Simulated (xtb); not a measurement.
# GFN2-xTB run of C2H7BClSi− (SMILES [BH3-][C@@H]1[SiH2][C@H]1Cl)

Wanted: a geometry optimisation of C2H7BClSi−. 

Program for the calculation: xtb 6.7.1.

## 1. The molecule

C2H7BClSi− has 12 atoms, charge -1, and is taken as a singlet. SMILES: `[BH3-][C@@H]1[SiH2][C@H]1Cl`. All atoms were displaced at random from a relaxed shape. The run starts from this shape.

Bond lengths: B1–C2 1.655 Å, C2–Si3 1.970 Å, C2–C4 1.545 Å, Si3–C4 1.995 Å, C4–Cl5 1.893 Å, B1–H6 1.220 Å, B1–H7 1.329 Å, B1–H8 1.196 Å, C2–H9 0.961 Å, Si3–H10 1.387 Å, Si3–H11 1.410 Å, C4–H12 1.010 Å. Some angles: B1–C2–Si3 117.8°, B1–C2–C4 115.1°, Si3–C2–C4 67.9°, C2–Si3–C4 45.9°, C2–C4–Si3 66.2°, C2–C4–Cl5 113.4°, Si3–C4–Cl5 116.8°, B1–C2–H9 107.9°, Si3–C2–H9 116.4°, C4–C2–H9 127.3°.

## 2. A structure relaxation at GFN2-xTB

Input file input.inp:

```
$opt
   engine=rf
$end
```

Input file mol.xyz:

```xyz
12

B     -0.238600     0.782140    -1.500640
C     -0.181740     0.602020     0.143200
Si     1.333590    -0.399370     0.905080
C     -0.607770    -0.788340     0.664330
Cl    -1.691820    -0.709860     2.214620
H      0.550710     1.655050    -1.822920
H      0.142500    -0.316340    -2.144830
H     -1.377590     1.026750    -1.773500
H     -0.372640     1.456290     0.540350
H      2.108250    -1.336380     0.236590
H      1.658280    -0.354010     2.276790
H     -1.051130    -1.475780     0.071870
```

Command:

```sh
xtb mol.xyz -I input.inp -c -1 --opt normal --gfn 2 --parallel 1 > run.log 2> xtb.err
```

The log of the run:

```text
* xtb version 6.7.1
[...]
          :  # basis functions                  39          :
[...]
          :  # electrons                        30          :
[...]
          :  Hamiltonian                  GFN2-xTB          :
[...]
          :  net charge                         -1          :
          :  unpaired electrons                  0          :
[...]
   *** convergence criteria satisfied after 16 iterations ***
[...]
   *** GEOMETRY OPTIMIZATION CONVERGED AFTER 9 ITERATIONS ***
[...]
   *** convergence criteria satisfied after 3 iterations ***
[...]
         ::                     SUMMARY                     ::
         :::::::::::::::::::::::::::::::::::::::::::::::::::::
         :: total energy             -15.516426183688 Eh    ::
         :: gradient norm              0.000451596702 Eh/a0 ::
         :: HOMO-LUMO gap              3.114584687218 eV    ::
         ::.................................................::
         :: SCC energy               -15.647256827190 Eh    ::
         :: -> isotropic ES            0.149266711156 Eh    ::
         :: -> anisotropic ES          0.008833658915 Eh    ::
         :: -> anisotropic XC          0.001565645861 Eh    ::
         :: -> dispersion             -0.011276008362 Eh    ::
         :: repulsion energy           0.130830643502 Eh    ::
         :: add. restraining           0.000000000000 Eh    ::
         :: total charge              -1.000000000000 e     ::
         :::::::::::::::::::::::::::::::::::::::::::::::::::::
[...]
        15        2.0000           -0.1753904              -4.7726 (HOMO)
        16                         -0.0609315              -1.6580 (LUMO)
[...]
     #   Z          covCN         q      C6AA      α(0)
     1   5 B        3.637     0.199    18.985     7.103
     2   6 C        3.671    -0.154    23.765     6.988
     3  14 Si       3.617     0.352   101.608    19.347
     4   6 C        3.666    -0.017    21.136     6.593
     5  17 Cl       0.918    -0.332   109.813    16.032
     6   1 H        0.918    -0.256    16.199     6.295
     7   1 H        0.916    -0.268    17.696     6.580
     8   1 H        0.918    -0.245    14.974     6.052
     9   1 H        0.925    -0.017     3.379     2.875
    10   1 H        0.920    -0.123     6.448     3.971
    11   1 H        0.918    -0.130     6.742     4.061
    12   1 H        0.925    -0.008     3.200     2.797
[...]
molecular dipole:
                 x           y           z       tot (Debye)
 q only:        1.315      -0.508       0.795
   full:        1.101      -0.535       0.652       3.525
molecular quadrupole (traceless):
[...]
          | TOTAL ENERGY              -15.516426183688 Eh   |
          | GRADIENT NORM               0.000451596702 Eh/α |
          | HOMO-LUMO GAP               3.114584687218 eV   |
           -------------------------------------------------
[...]
```

Standard error:

```text
normal termination of xtb
```

It also wrote xtbopt.xyz:

```text
12
 energy: -15.516426183688 gnorm: 0.000451596702 xtb: 6.7.1
B           -0.22143928093725        0.74834628372992       -1.52653575182962
C           -0.10514407465816        0.55684373191572        0.11496119286582
Si           1.25310613478424       -0.46075999980492        0.91311021450450
C           -0.60262204629603       -0.73336821357626        0.70958175431082
Cl          -1.68722184717421       -0.66637995775093        2.13250975533836
H            0.50144141227874        1.66279881639976       -1.87144616421202
H            0.11559140977301       -0.28368820090935       -2.08106374610642
H           -1.38024446020177        1.00627215279434       -1.78809900016562
H           -0.39448447207711        1.44376571643945        0.67675100322489
H            2.14362545880518       -1.36512462261765        0.19665914442940
H            1.66973728685284       -0.30555714481752        2.30914168195842
H           -1.02030552114946       -1.46097856180256        0.02536991568147
```

Wall time 0.75 s (1 thread of Intel Xeon at 2.50GHz (Skylake/Cascade Lake), shared host).

Steps, from the record of the run:

```tsv
step	energy from the first frame kept (eV)
0	0.0000
1	-0.7986
2	-0.9264
3	-0.9374
4	-0.9445
5	-0.9466
6	-0.9473
7	-0.9475
8	-0.9475
```

After the run. Bond lengths: B1–C2 1.657 Å, C2–Si3 1.875 Å, C2–C4 1.505 Å, Si3–C4 1.887 Å, C4–Cl5 1.790 Å, B1–H6 1.216 Å, B1–H7 1.219 Å, B1–H8 1.216 Å, C2–H9 1.089 Å, Si3–H10 1.457 Å, Si3–H11 1.465 Å, C4–H12 1.083 Å. Some angles: B1–C2–Si3 122.4°, B1–C2–C4 117.9°, Si3–C2–C4 66.8°, C2–Si3–C4 47.2°, C2–C4–Si3 66.0°, C2–C4–Cl5 118.8°, Si3–C4–Cl5 120.3°, B1–C2–H9 113.5°, Si3–C2–H9 114.5°, C4–C2–H9 114.0°.

## 3. Outcome

At GFN2-xTB:

| quantity | value |
| --- | --- |
| total energy at the end | -15.51643 Eh |
| HOMO energy | -4.77 eV |
| LUMO energy | -1.66 eV |
| HOMO–LUMO gap | 3.11 eV |
| dispersion energy | -29.61 kJ/mol |
| mean polarisability (D4 model) | 88.7 bohr³ |

At the final geometry: Bond lengths: B1–C2 1.657 Å, C2–Si3 1.875 Å, C2–C4 1.505 Å, Si3–C4 1.887 Å, C4–Cl5 1.790 Å, B1–H6 1.216 Å, B1–H7 1.219 Å, B1–H8 1.216 Å, C2–H9 1.089 Å, Si3–H10 1.457 Å, Si3–H11 1.465 Å, C4–H12 1.083 Å. Some angles: B1–C2–Si3 122.4°, B1–C2–C4 117.9°, Si3–C2–C4 66.8°, C2–Si3–C4 47.2°, C2–C4–Si3 66.0°, C2–C4–Cl5 118.8°, Si3–C4–Cl5 120.3°, B1–C2–H9 113.5°, Si3–C2–H9 114.5°, C4–C2–H9 114.0°. The optimisation took 9 steps and changed the energy by -0.948 eV.
